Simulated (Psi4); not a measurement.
# CdH2O2 (Cd(OH)2): BLYP/def2-SVP (core potential)

What is the vertical singlet–triplet gap of CdH2O2 (Cd(OH)2) at BLYP/def2-SVP (core potential)? 

Program for the calculation: Psi4 1.11.

2 further runs of the same task are left out: 2 set aside as unsound or not needed.

## Step 1: The molecule

The species is CdH2O2 (5 atoms), meant as a singlet with charge 0. SMILES: `[OH][Cd][OH]`. Geometry: a GFN1-xTB relaxation, a rough one for these elements and not checked as a minimum.

Bond lengths: Cd1–O2 1.912 Å, Cd1–O4 1.913 Å, O2–H3 0.960 Å, O4–H5 0.960 Å. Angles: O2–Cd1–O4 178.8°, Cd1–O2–H3 109.7°, Cd1–O4–H5 110.0°.

## Step 2: Energy and gradient at BLYP/def2-SVP (core potential)

Input file input.inp:

```
memory 1600 mb

molecule m {
  Cd     0.02651286    -0.01683746     0.00765339
  O      0.02277120     0.04913288     3.62113099
  H     -0.72629734     1.59521231     4.20392253
  O     -0.04166846    -0.05098481    -3.60608877
  H      0.71868174    -1.57650402    -4.22661814
  units bohr
  symmetry c1
  no_reorient
  no_com
}

set basis def2-SVP
set puream true
set e_convergence 1e-09
set d_convergence 1e-08
set scf_type pk
set dft_radial_points 99
set dft_spherical_points 590

E, wfn = gradient('blyp', return_wfn=True)
oeprop(wfn, 'MULLIKEN_CHARGES', 'WIBERG_LOWDIN_INDICES', 'DIPOLE', title='BLYP')
```

Started as:

```sh
$ psi4 input.inp input.out -n 1
```

input.out:

```text
[...]
  Running in c1 symmetry.
[...]
  Nuclear repulsion =  117.082884877692692
[...]
  Multiplicity = 1
[...]
  Nalpha       = 19
  Nbeta        = 19
[...]
    Number of basis functions: 69
[...]
   @RKS iter   1:  -318.62086889311570   -4.36628e-01   1.70102e-02 ADIIS/DIIS
[...]
   @RKS iter  12:  -319.18157098922137   -3.80851e-12   5.50503e-09 DIIS
[...]
    Orbital Energies [Eh]
    ---------------------
    Doubly Occupied:
       1A    -18.758522     2A    -18.758227     3A     -4.003914
       4A     -2.545840     5A     -2.544526     6A     -2.542744
       7A     -0.849728     8A     -0.835260     9A     -0.504669
      10A     -0.469739    11A     -0.467387    12A     -0.461166
      13A     -0.461089    14A     -0.384356    15A     -0.346622
      16A     -0.263275    17A     -0.254447    18A     -0.237699
      19A     -0.208926
[...]
  @RKS Final Energy:  -319.18157098922137
   => Energetics <=
    Nuclear Repulsion Energy =            117.0828848776926918
    One-Electron Energy =                -739.0429869395393325
    Two-Electron Energy =                 336.1071118023643294
    DFT Exchange-Correlation Energy =     -33.3285807297390519
    Empirical Dispersion Energy =           0.0000000000000000
    VV10 Nonlocal Energy =                  0.0000000000000000
    Total Energy =                       -319.1815709892213704
[...]
  -Total Gradient:
     Atom            X                  Y                   Z
    ------   -----------------  -----------------  -----------------
       1        0.000200618517    -0.000156000813     0.000221888403
       2       -0.007073700599     0.013650958631    -0.024414318547
       3        0.007169900497    -0.014983584640    -0.007863471133
       4        0.007061701448    -0.013231864843     0.023743734544
       5       -0.007356016571     0.014724824971     0.008314391291
[...]
 Multipole Moments:
 ------------------------------------------------------------------------------------
     Multipole            Electronic (a.u.)      Nuclear  (a.u.)        Total (a.u.)
 ------------------------------------------------------------------------------------
 L = 1.  Multiply by 2.5417464519 to convert [e a0] to [Debye]
 Dipole X            :         -0.3503930            0.3714635            0.0210705
 Dipole Y            :          0.3282924           -0.3328563           -0.0045640
 Dipole Z            :         -0.2645591            0.2507099           -0.0138492
 Magnitude           :                                                    0.0256241
[...]
  Mulliken Charges: (a.u.)
   Center  Symbol    Alpha    Beta     Spin     Total
       1    CD     9.75424  9.75424  0.00000  0.49152
       2     O     4.20404  4.20404  0.00000 -0.40807
       3     H     0.41904  0.41904  0.00000  0.16193
       4     O     4.20367  4.20367  0.00000 -0.40734
       5     H     0.41902  0.41902  0.00000  0.16196
   Total alpha = 19.00000, Total beta = 19.00000, Total charge =  0.00000
  Wiberg Bond Indices using Orthogonal Lowdin Orbitals:
[...]
```

Wall time 13 s (1 thread of Intel Xeon Platinum 8259CL at 2.50GHz (Skylake/Cascade Lake), shared host); peak memory 0.71 GiB.

## Step 3: The triplet

Input file cdh2o2.xyz:

```xyz
5
CdH2O2
Cd     0.014030    -0.008910     0.004050
O      0.012050     0.026000     1.916220
H     -0.384340     0.844150     2.224620
O     -0.022050    -0.026980    -1.908260
H      0.380310    -0.834250    -2.236630
```

Input file run.py:

```python
import psi4

psi4.set_memory('1600 MB')
psi4.set_num_threads(1)
psi4.set_output_file('cdh2o2.out', False)

with open('cdh2o2.xyz') as f:
    atoms = ''.join(f.readlines()[2:])
mol = psi4.geometry('0 3\n' + atoms + 'symmetry c1\nno_reorient\nno_com')

options = {'reference': 'uks', 'puream': True, 'e_convergence': 1e-09, 'd_convergence': 1e-08, 'scf_type': 'pk', 'dft_radial_points': 99, 'dft_spherical_points': 590, 'maxiter': 200}
psi4.set_options(options)

e, wfn = psi4.gradient('blyp/def2-SVP', return_wfn=True)
psi4.oeprop(wfn, 'MAYER_INDICES', 'MULLIKEN_CHARGES', 'WIBERG_LOWDIN_INDICES')
print('gradient / Eh bohr^-1')
print(e.np.round(6))
print(f'energy = {wfn.energy():.10f} Eh')
for k, v in sorted(psi4.core.scalar_variables().items()):
    print(f'{k:45s} {v:18.10f}')
```

Started as:

```sh
$ python run.py
```

cdh2o2.out:

```text
[...]
    !!!  WARNING: ECP capability is in beta. Please check occupations closely.  !!!
[...]
  Running in c1 symmetry.
[...]
  Nuclear repulsion =  117.082884707559430
[...]
  Multiplicity = 3
[...]
  Nalpha       = 20
  Nbeta        = 18
[...]
    Number of basis functions: 69
[...]
   @UKS iter   1:  -318.40692193232508   -3.02539e-01   1.70816e-02 DIIS/ADIIS
[...]
   @UKS iter  17:  -319.03597127107929   -6.25278e-13   2.98873e-09 DIIS
[...]
   @S^2 Observed:                2.005580168E+00
[...]
  @UKS Final Energy:  -319.03597127107929
   => Energetics <=
    Nuclear Repulsion Energy =            117.0828847075594297
    One-Electron Energy =                -738.0023235972980729
    Two-Electron Energy =                 335.1359328648071596
    DFT Exchange-Correlation Energy =     -33.2524652461477572
    Empirical Dispersion Energy =           0.0000000000000000
    VV10 Nonlocal Energy =                  0.0000000000000000
    Total Energy =                       -319.0359712710792905
[...]
 Multipole Moments:
 ------------------------------------------------------------------------------------
     Multipole            Electronic (a.u.)      Nuclear  (a.u.)        Total (a.u.)
 ------------------------------------------------------------------------------------
 L = 1.  Multiply by 2.5417464519 to convert [e a0] to [Debye]
 Dipole X            :         -0.3958213            0.3714635           -0.0243579
 Dipole Y            :          0.3517181           -0.3328564            0.0188617
 Dipole Z            :         -0.2607392            0.2507100           -0.0100292
 Magnitude           :                                                    0.0323984
[...]
  -Total Gradient:
     Atom            X                  Y                   Z
    ------   -----------------  -----------------  -----------------
       1       -0.002256147634     0.001340706206     0.000129250261
       2       -0.011921291885     0.023401004345    -0.069972835019
       3        0.013308748334    -0.027296298158    -0.015349288875
       4        0.014081181793    -0.024405986302     0.069671142459
       5       -0.013209826297     0.026964818694     0.015523802247
[...]
  Mulliken Charges: (a.u.)
   Center  Symbol    Alpha    Beta     Spin     Total
       1    CD    10.30078  9.57593  0.72485  0.12330
       2     O     4.40030  3.80766  0.59264 -0.20796
       3     H     0.44958  0.40524  0.04434  0.14518
       4     O     4.40172  3.80602  0.59570 -0.20774
       5     H     0.44763  0.40516  0.04247  0.14721
   Total alpha = 20.00000, Total beta = 18.00000, Total charge =  0.00000
  Mayer Bond Indices:
  Total Bond Index:
[...]
```

Standard output:

```text
gradient / Eh bohr^-1
[[-0.002256  0.001341  0.000129]
 [-0.011921  0.023401 -0.069973]
 [ 0.013309 -0.027296 -0.015349]
 [ 0.014081 -0.024406  0.069671]
 [-0.01321   0.026965  0.015524]]
energy = -319.0359712711 Eh
CURRENT ENERGY                                   -319.0359712711
CURRENT REFERENCE ENERGY                         -319.0359712711
DD SOLVATION ENERGY                                 0.0000000000
DFT FUNCTIONAL TOTAL ENERGY                      -319.0359712711
DFT TOTAL ENERGY                                 -319.0359712711
DFT VV10 ENERGY                                     0.0000000000
DFT XC ENERGY                                     -33.2524652461
GRID ELECTRONS ALPHA                               20.0000000244
GRID ELECTRONS BETA                                18.0000000790
GRID ELECTRONS TOTAL                               38.0000001034
NUCLEAR REPULSION ENERGY                          117.0828847076
ONE-ELECTRON ENERGY                              -738.0023235973
PCM POLARIZATION ENERGY                             0.0000000000
PE ENERGY                                           0.0000000000
SCF ITERATION ENERGY                             -319.0359712711
SCF ITERATIONS                                     17.0000000000
SCF TOTAL ENERGY                                 -319.0359712711
TWO-ELECTRON ENERGY                               335.1359328648
XC GRID RADIAL POINTS                              99.0000000000
XC GRID SPHERICAL POINTS                          590.0000000000
XC GRID TOTAL POINTS                           279779.0000000000
```

Wall time 23 s (1 thread of Intel Xeon Platinum 8259CL at 2.50GHz (Skylake/Cascade Lake), shared host); peak memory 0.7 GiB.

## Step 4: Summary of results

At BLYP/def2-SVP (core potential):

| quantity | value |
| --- | --- |
| singlet: total energy | -319.18157 Eh |
| singlet: dipole moment | 0.07 D |
| singlet: HOMO energy | -5.69 eV |
| singlet: LUMO energy | -1.79 eV |
| singlet: HOMO–LUMO gap | 3.89 eV |
| singlet: largest force on an atom | 1.484 eV/Å |
| triplet: total energy | -319.03597 Eh |
| triplet: dipole moment | 0.08 D |
| triplet: HOMO energy (highest over α and β) | -2.45 eV |
| triplet: ⟨S²⟩ | 2.006 |
| triplet: largest force on an atom | 3.865 eV/Å |
| vertical energy of the triplet above the singlet | 3.962 eV |

**Reading.** At this shape the triplet lies 3.96 eV (382 kJ/mol) above the singlet. The largest force (singlet) is 1.48 eV/Å: the shape isn't a stationary point for this species at this level. Mulliken charges (singlet) run from -0.41 on O2 to +0.49 on Cd1; they depend strongly on the basis. Mulliken charges (triplet) run from -0.21 on O2 to +0.15 on H5; they depend strongly on the basis.
